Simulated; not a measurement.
**C2H8N2OSSi: molecular dynamics**

Purpose: to follow the molecule's vibrations and see whether its bonds hold. The start is relaxed first. Runs: 40 steps of 3 fs at constant energy, with velocities drawn for 200 K; 47 steps of 0.5 fs at constant energy, with velocities drawn for 1500 K; 82 steps of 0.5 fs under a Nosé-Hoover thermostat at 700 K. SMILES of the start: NC1(O)NC[SiH2]S1.

Program: an electronic-structure code. Level of theory: UKS CAM-B3LYP/STO-3G. These are calculated values, not measurements.

### 1 The starting structure

Bond lengths (14 of 15 bonds, heavy atoms first): N1–C2 1.478 Å, C2–O3 1.373 Å, C2–N4 1.378 Å, N4–C5 1.521 Å, C5–Si6 1.862 Å, C2–S7 1.768 Å, Si6–S7 2.172 Å, N1–H8 1.010 Å, N1–H9 0.989 Å, O3–H10 0.992 Å, N4–H11 1.073 Å, C5–H12 1.097 Å, C5–H13 1.105 Å, Si6–H14 1.507 Å. Angles (14 of 26 angles, heavy atoms first): N1–C2–O3 106.7°, N1–C2–N4 105.2°, N1–C2–S7 110.1°, O3–C2–N4 109.3°, O3–C2–S7 110.4°, N4–C2–S7 114.7°, C2–N4–C5 109.8°, N4–C5–Si6 109.4°, C5–Si6–S7 94.3°, C2–S7–Si6 91.1°, C2–N1–H8 100.9°, C2–N1–H9 103.7°, C2–O3–H10 101.0°, C2–N4–H11 108.0°.

Coordinates:

```xyz
15

N     1.6078   -1.5485    0.5742
C     0.8546   -0.3868    0.0574
O     1.7218    0.6775    0.0548
N    -0.1413   -0.1603    0.9824
C    -1.0742    0.9292    0.4777
Si   -1.3261    0.7276   -1.3561
S     0.2792   -0.7173   -1.5817
H     1.6621   -1.3196    1.5568
H     0.9709   -2.2991    0.4831
H     2.5769    0.2239   -0.1618
H    -0.7757   -1.0249    1.0043
H    -2.0110    0.9319    1.0481
H    -0.6404    1.9230    0.6879
H    -2.6479    0.0675   -1.6506
H    -1.0787    1.9251   -2.1470
```

### 2 Preparing the start

File input.yaml:

```yaml
crystal:
  periodic: [false, false, false]
  atoms:
    - { symbol: "N", position_ang: [1.6078, -1.5485, 0.5742] }
    - { symbol: C, position_ang: [0.8546, -0.3868, 0.0574] }
    - { symbol: O, position_ang: [1.7218, 0.6775, 0.0548] }
    - { symbol: "N", position_ang: [-0.1413, -0.1603, 0.9824] }
    - { symbol: C, position_ang: [-1.0742, 0.9292, 0.4777] }
    - { symbol: Si, position_ang: [-1.3261, 0.7276, -1.3561] }
    - { symbol: S, position_ang: [0.2792, -0.7173, -1.5817] }
    - { symbol: H, position_ang: [1.6621, -1.3196, 1.5568] }
    - { symbol: H, position_ang: [0.9709, -2.2991, 0.4831] }
    - { symbol: H, position_ang: [2.5769, 0.2239, -0.1618] }
    - { symbol: H, position_ang: [-0.7757, -1.0249, 1.0043] }
    - { symbol: H, position_ang: [-2.011, 0.9319, 1.0481] }
    - { symbol: H, position_ang: [-0.6404, 1.923, 0.6879] }
    - { symbol: H, position_ang: [-2.6479, 0.0675, -1.6506] }
    - { symbol: H, position_ang: [-1.0787, 1.9251, -2.147] }
magnetization:
  spin_polarized: true
basis:
  gaussian: { orbitals: STO-3G }
hamiltonian:
  xc: cam_b3lyp
relax:
  f_tol: 0.02
  max_steps: 40
```

On the command line:

```sh
> dft run input.yaml --threads 1 --pin off --max-ram 2048MiB --backend cpu --events-out ev --progress --plain --runs-dir out
```

The log of the run:

```text
Warning: RAYON_NUM_THREADS=1 ignored (pool sized by the plan → 1); use --threads N
The last accepted step is kept in <dir> (removed where the run ends without a failure and the disk answers)
Engine: dft, aarch64-unknown-linux-gnu
Functional definition: CAM-B3LYP
  parameter alpha = 0.19
  parameter beta = 0.46
  parameter omega = 0.33/bohr
  parameter ac = 0.81
  exchange = (1 - alpha - beta)*b88_x + beta*b88_x_sr(omega) + alpha*exact_x + beta*exact_x_lr(omega)
  correlation = (1 - ac)*vwn5_c + ac*lyp_c
750 factors; integrals over basis functions are off by at most 1.1e-5 eV
286 factors; integrals over basis functions are off by at most 5.1e-7 eV
mean field evaluation 1: about -25629.9555 eV, gradient 2.4e1 eV
mean field evaluation 2: about -25632.0443 eV, gradient 1.8e1 eV
mean field evaluation 4: about -25633.7453 eV, gradient 4.1e-1 eV
mean field evaluation 8: about -25633.7200 eV, gradient 1.9e-3 eV
mean field -25633.71997182 eV, -942.0218338048 hartree, gradient 2.4e-5 eV, S^2 0.000000; 0 other end points of the search recorded, 0 dependent functions left out
the calculation of the forces begins
reference -25633.72007845 eV, -942.0218377236 hartree; 36, 36 occupied and 15, 15 virtual orbitals, 750 factors
relax step   1: F+E_penalty+E_count = -25633.71997182 eV  Δ(F+E_penalty+E_count) = +0.000e0 eV  max|allowed force component| = 6.021e0 eV/Å  Δτ_max = 0.0000 Å  (23 SCF iters, accepted)
these checks for a lower state are left out or cut short: starts, cluster_reference, orbital_swaps, neighbouring_geometries, increment
750 factors; integrals over basis functions are off by at most 1.3e-5 eV
286 factors; integrals over basis functions are off by at most 6.0e-7 eV
mean field evaluation 16: about -25634.8488 eV, gradient 2.1e-1 eV
mean field -25634.84932059 eV, -942.0633366066 hartree, gradient 1.4e-5 eV, S^2 0.000000; 0 other end points of the search recorded, 0 dependent functions left out
the calculation of the forces begins
reference -25634.84942876 eV, -942.0633405817 hartree; 36, 36 occupied and 15, 15 virtual orbitals, 750 factors
relax step   2: F+E_penalty+E_count = -25634.84932059 eV  Δ(F+E_penalty+E_count) = -1.129e0 eV  max|allowed force component| = 1.375e0 eV/Å  Δτ_max = 0.1595 Å  (27 SCF iters, accepted)
these checks for a lower state are left out or cut short: starts, cluster_reference, orbital_swaps, neighbouring_geometries, increment
750 factors; integrals over basis functions are off by at most 1.4e-5 eV
286 factors; integrals over basis functions are off by at most 6.4e-7 eV
mean field -25634.95413344 eV, -942.0671884079 hartree, gradient 1.3e-5 eV, S^2 0.000000; 0 other end points of the search recorded, 0 dependent functions left out
the calculation of the forces begins
reference -25634.95424288 eV, -942.0671924298 hartree; 36, 36 occupied and 15, 15 virtual orbitals, 750 factors
relax step   3: F+E_penalty+E_count = -25634.95413344 eV  Δ(F+E_penalty+E_count) = -1.048e-1 eV  max|allowed force component| = 4.305e-1 eV/Å  Δτ_max = 0.1100 Å  (27 SCF iters, accepted)
these checks for a lower state are left out or cut short: starts, cluster_reference, orbital_swaps, neighbouring_geometries, increment
750 factors; integrals over basis functions are off by at most 1.5e-5 eV
286 factors; integrals over basis functions are off by at most 6.2e-7 eV
mean field evaluation 32: about -25634.9854 eV, gradient 3.8e-4 eV
mean field -25634.98541633 eV, -942.0683380331 hartree, gradient 2.6e-5 eV, S^2 0.000000; 0 other end points of the search recorded, 0 dependent functions left out
the calculation of the forces begins
reference -25634.98552506 eV, -942.0683420287 hartree; 36, 36 occupied and 15, 15 virtual orbitals, 750 factors
relax step   4: F+E_penalty+E_count = -25634.98541633 eV  Δ(F+E_penalty+E_count) = -3.128e-2 eV  max|allowed force component| = 2.621e-1 eV/Å  Δτ_max = 0.0480 Å  (27 SCF iters, accepted)
these checks for a lower state are left out or cut short: starts, cluster_reference, orbital_swaps, neighbouring_geometries, increment
750 factors; integrals over basis functions are off by at most 1.5e-5 eV
286 factors; integrals over basis functions are off by at most 6.2e-7 eV
mean field -25634.98786843 eV, -942.0684281461 hartree, gradient 2.6e-5 eV, S^2 0.000000; 0 other end points of the search recorded, 0 dependent functions left out
the calculation of the forces begins
reference -25634.98797697 eV, -942.0684321347 hartree; 36, 36 occupied and 15, 15 virtual orbitals, 750 factors
relax step   5: F+E_penalty+E_count = -25634.98786843 eV  Δ(F+E_penalty+E_count) = -2.452e-3 eV  max|allowed force component| = 1.260e-1 eV/Å  Δτ_max = 0.0328 Å  (26 SCF iters, accepted)
these checks for a lower state are left out or cut short: starts, cluster_reference, orbital_swaps, neighbouring_geometries, increment
750 factors; integrals over basis functions are off by at most 1.5e-5 eV
286 factors; integrals over basis functions are off by at most 6.2e-7 eV
mean field -25634.99026478 eV, -942.0685162103 hartree, gradient 2.5e-5 eV, S^2 0.000000; 0 other end points of the search recorded, 0 dependent functions left out
the calculation of the forces begins
reference -25634.99037329 eV, -942.0685201977 hartree; 36, 36 occupied and 15, 15 virtual orbitals, 750 factors
relax step   6: F+E_penalty+E_count = -25634.99026478 eV  Δ(F+E_penalty+E_count) = -2.396e-3 eV  max|allowed force component| = 5.717e-2 eV/Å  Δτ_max = 0.0235 Å  (27 SCF iters, accepted)
these checks for a lower state are left out or cut short: starts, cluster_reference, orbital_swaps, neighbouring_geometries, increment
750 factors; integrals over basis functions are off by at most 1.4e-5 eV
286 factors; integrals over basis functions are off by at most 6.2e-7 eV
mean field -25634.99080598 eV, -942.0685360988 hartree, gradient 2.4e-5 eV, S^2 0.000000; 0 other end points of the search recorded, 0 dependent functions left out
the calculation of the forces begins
reference -25634.99091444 eV, -942.0685400846 hartree; 36, 36 occupied and 15, 15 virtual orbitals, 750 factors
relax step   7: F+E_penalty+E_count = -25634.99080598 eV  Δ(F+E_penalty+E_count) = -5.412e-4 eV  max|allowed force component| = 1.030e-1 eV/Å  Δτ_max = 0.0356 Å  (27 SCF iters, accepted)
these checks for a lower state are left out or cut short: starts, cluster_reference, orbital_swaps, neighbouring_geometries, increment
750 factors; integrals over basis functions are off by at most 1.4e-5 eV
286 factors; integrals over basis functions are off by at most 6.3e-7 eV
mean field -25634.99103402 eV, -942.0685444792 hartree, gradient 2.3e-5 eV, S^2 0.000000; 0 other end points of the search recorded, 0 dependent functions left out
the calculation of the forces begins
reference -25634.99114258 eV, -942.0685484688 hartree; 36, 36 occupied and 15, 15 virtual orbitals, 750 factors
relax step   8: F+E_penalty+E_count = -25634.99103402 eV  Δ(F+E_penalty+E_count) = -2.280e-4 eV  max|allowed force component| = 7.517e-2 eV/Å  Δτ_max = 0.0370 Å  (28 SCF iters, accepted)
these checks for a lower state are left out or cut short: starts, cluster_reference, orbital_swaps, neighbouring_geometries, increment
750 factors; integrals over basis functions are off by at most 1.4e-5 eV
286 factors; integrals over basis functions are off by at most 6.3e-7 eV
mean field evaluation 64: about -25635.0409 eV, gradient 5.2e-3 eV
mean field -25634.99175366 eV, -942.0685709255 hartree, gradient 2.5e-5 eV, S^2 0.000000; 0 other end points of the search recorded, 0 dependent functions left out
the calculation of the forces begins
reference -25634.99186202 eV, -942.0685749075 hartree; 36, 36 occupied and 15, 15 virtual orbitals, 750 factors
relax step   9: F+E_penalty+E_count = -25634.99175366 eV  Δ(F+E_penalty+E_count) = -7.196e-4 eV  max|allowed force component| = 1.834e-2 eV/Å  Δτ_max = 0.0196 Å  (27 SCF iters, accepted)
750 factors; integrals over basis functions are off by at most 1.4e-5 eV
286 factors; integrals over basis functions are off by at most 6.3e-7 eV
mean field -25634.99175366 eV, -942.0685709255 hartree, gradient 2.5e-5 eV, S^2 0.000000; 1 other end points of the search recorded, 0 dependent functions left out
the calculation of the forces begins
reference -25634.99186202 eV, -942.0685749075 hartree; 36, 36 occupied and 15, 15 virtual orbitals, 750 factors
Total energy: -25634.99186202 eV, -942.0685749075 hartree
Atom 0 at     1.684632    -1.605635     0.543838 Å, force     0.003663    -0.003389     0.007305 eV/Å
Atom 1 at     0.860919    -0.425562     0.108981 Å, force    -0.008999    -0.002228    -0.018341 eV/Å
Atom 2 at     1.702970     0.752826     0.125993 Å, force     0.008368     0.002280     0.004987 eV/Å
Atom 3 at    -0.250451    -0.096316     1.097365 Å, force     0.011471     0.016692     0.003157 eV/Å
Atom 4 at    -1.125929     0.984006     0.485676 Å, force    -0.001442    -0.003807    -0.004426 eV/Å
Atom 5 at    -1.298761     0.685497    -1.382419 Å, force    -0.017610    -0.006138    -0.008221 eV/Å
Atom 6 at     0.190231    -0.806463    -1.598541 Å, force     0.003814    -0.000981     0.006190 eV/Å
Atom 7 at     1.802051    -1.492482     1.585548 Å, force     0.003649    -0.001543    -0.002277 eV/Å
Atom 8 at     1.081017    -2.462376     0.436499 Å, force     0.001345     0.002668    -0.002129 eV/Å
Atom 9 at     2.557262     0.384648    -0.293860 Å, force    -0.003451    -0.000021     0.000248 eV/Å
Atom 10 at    -0.850147    -0.969237     1.115641 Å, force    -0.007343     0.005526    -0.000560 eV/Å
Atom 11 at    -2.085630     0.984730     1.019779 Å, force    -0.001880     0.007167    -0.009222 eV/Å
Atom 12 at    -0.636846     1.950373     0.674631 Å, force     0.005510    -0.011281     0.017956 eV/Å
Atom 13 at    -2.601452     0.183591    -1.741189 Å, force    -0.000746    -0.001489    -0.005612 eV/Å
Atom 14 at    -1.051867     1.881600    -2.148442 Å, force     0.003652    -0.003456     0.010946 eV/Å
Dipole moment:    -0.379371    -0.143552    -0.022662 e Å
```

It took 85 s on 1 thread of Arm Neoverse V2, shared host; peak memory 0.24 GiB.

Relaxation path:

```
step  energy from step 1 (eV)  largest force component (eV/Å)
   1                   0.0000                          6.0215
   2                  -1.1293                          1.3753
   3                  -1.2342                          0.4305
   4                  -1.2654                          0.2621
   5                  -1.2679                          0.1260
   6                  -1.2703                          0.0572
   7                  -1.2708                          0.1030
   8                  -1.2711                          0.0752
   9                  -1.2718                          0.0183
```

Step 1 is the start.

After: Bond lengths (14 of 15 bonds, heavy atoms first): N1–C2 1.503 Å, C2–O3 1.448 Å, C2–N4 1.523 Å, N4–C5 1.519 Å, C5–Si6 1.900 Å, C2–S7 1.874 Å, Si6–S7 2.119 Å, N1–H8 1.054 Å, N1–H9 1.054 Å, O3–H10 1.021 Å, N4–H11 1.059 Å, C5–H12 1.098 Å, C5–H13 1.099 Å, Si6–H14 1.441 Å. Angles (14 of 26 angles, heavy atoms first): N1–C2–O3 108.5°, N1–C2–N4 112.4°, N1–C2–S7 107.5°, O3–C2–N4 103.9°, O3–C2–S7 112.6°, N4–C2–S7 112.0°, C2–N4–C5 108.2°, N4–C5–Si6 109.7°, C5–Si6–S7 98.5°, C2–S7–Si6 90.9°, C2–N1–H8 105.2°, C2–N1–H9 107.2°, C2–O3–H10 100.9°, C2–N4–H11 104.2°.

### 3 Run 1

40 steps of 3 fs at constant energy, with velocities drawn for 200 K, from the relaxed start.

File input.yaml:

```yaml
crystal:
  periodic: [false, false, false]
  atoms:
    - { symbol: "N", position_ang: [1.684632, -1.605635, 0.543838] }
    - { symbol: C, position_ang: [0.860919, -0.425562, 0.108981] }
    - { symbol: O, position_ang: [1.70297, 0.752826, 0.125993] }
    - { symbol: "N", position_ang: [-0.250451, -0.096316, 1.097365] }
    - { symbol: C, position_ang: [-1.125929, 0.984006, 0.485676] }
    - { symbol: Si, position_ang: [-1.298761, 0.685497, -1.382419] }
    - { symbol: S, position_ang: [0.190231, -0.806463, -1.598541] }
    - { symbol: H, position_ang: [1.802051, -1.492482, 1.585548] }
    - { symbol: H, position_ang: [1.081017, -2.462376, 0.436499] }
    - { symbol: H, position_ang: [2.557262, 0.384648, -0.29386] }
    - { symbol: H, position_ang: [-0.850147, -0.969237, 1.115641] }
    - { symbol: H, position_ang: [-2.08563, 0.98473, 1.019779] }
    - { symbol: H, position_ang: [-0.636846, 1.950373, 0.674631] }
    - { symbol: H, position_ang: [-2.601452, 0.183591, -1.741189] }
    - { symbol: H, position_ang: [-1.051867, 1.8816, -2.148442] }
magnetization:
  spin_polarized: true
basis:
  gaussian: { orbitals: STO-3G }
hamiltonian:
  xc: cam_b3lyp
md:
  timestep: 3.0
  n_steps: 40
  ensemble: nve
  temperature: 200.0
  initial_velocities: maxwell_boltzmann
  seed: 186091
```

On the command line:

```sh
> dft run input.yaml --threads 1 --pin off --max-ram 2048MiB --backend cpu --events-out ev --progress --plain --runs-dir out
```

The log of the run, shortened:

```text
Warning: RAYON_NUM_THREADS=1 ignored (pool sized by the plan → 1); use --threads N
[...]
Functional definition: CAM-B3LYP
[...]
747 factors; integrals over basis functions are off by at most 1.3e-5 eV
286 factors; integrals over basis functions are off by at most 6.3e-7 eV
[...]
mean field -25634.99173873 eV, -942.0685703769 hartree, gradient 1.3e-5 eV, S^2 0.000000; 0 other end points of the search recorded, 0 dependent functions left out
[...]
Atom 10 at     0.529546     0.841580     2.029034 Å, force     2.099753     0.026304     0.801841 eV/Å
Atom 11 at    -0.341838    -1.147576     1.212546 Å, force    -1.020775     1.147901    -0.635071 eV/Å
Atom 12 at    -1.721848     0.034615     1.493207 Å, force     0.594401     0.084713     0.061963 eV/Å
Atom 13 at    -1.958297    -1.038664    -1.435228 Å, force    -0.597477    -0.947663    -0.432650 eV/Å
Atom 14 at    -1.915774     1.257091    -1.061283 Å, force     0.565162    -0.548372    -0.091247 eV/Å
Dipole moment:    -0.561467    -0.575163     0.198875 e Å
```

It took 7.1 min on 1 thread of Arm Neoverse V2, shared host; peak memory 0.28 GiB.

(Continued in part 2 of 3.)
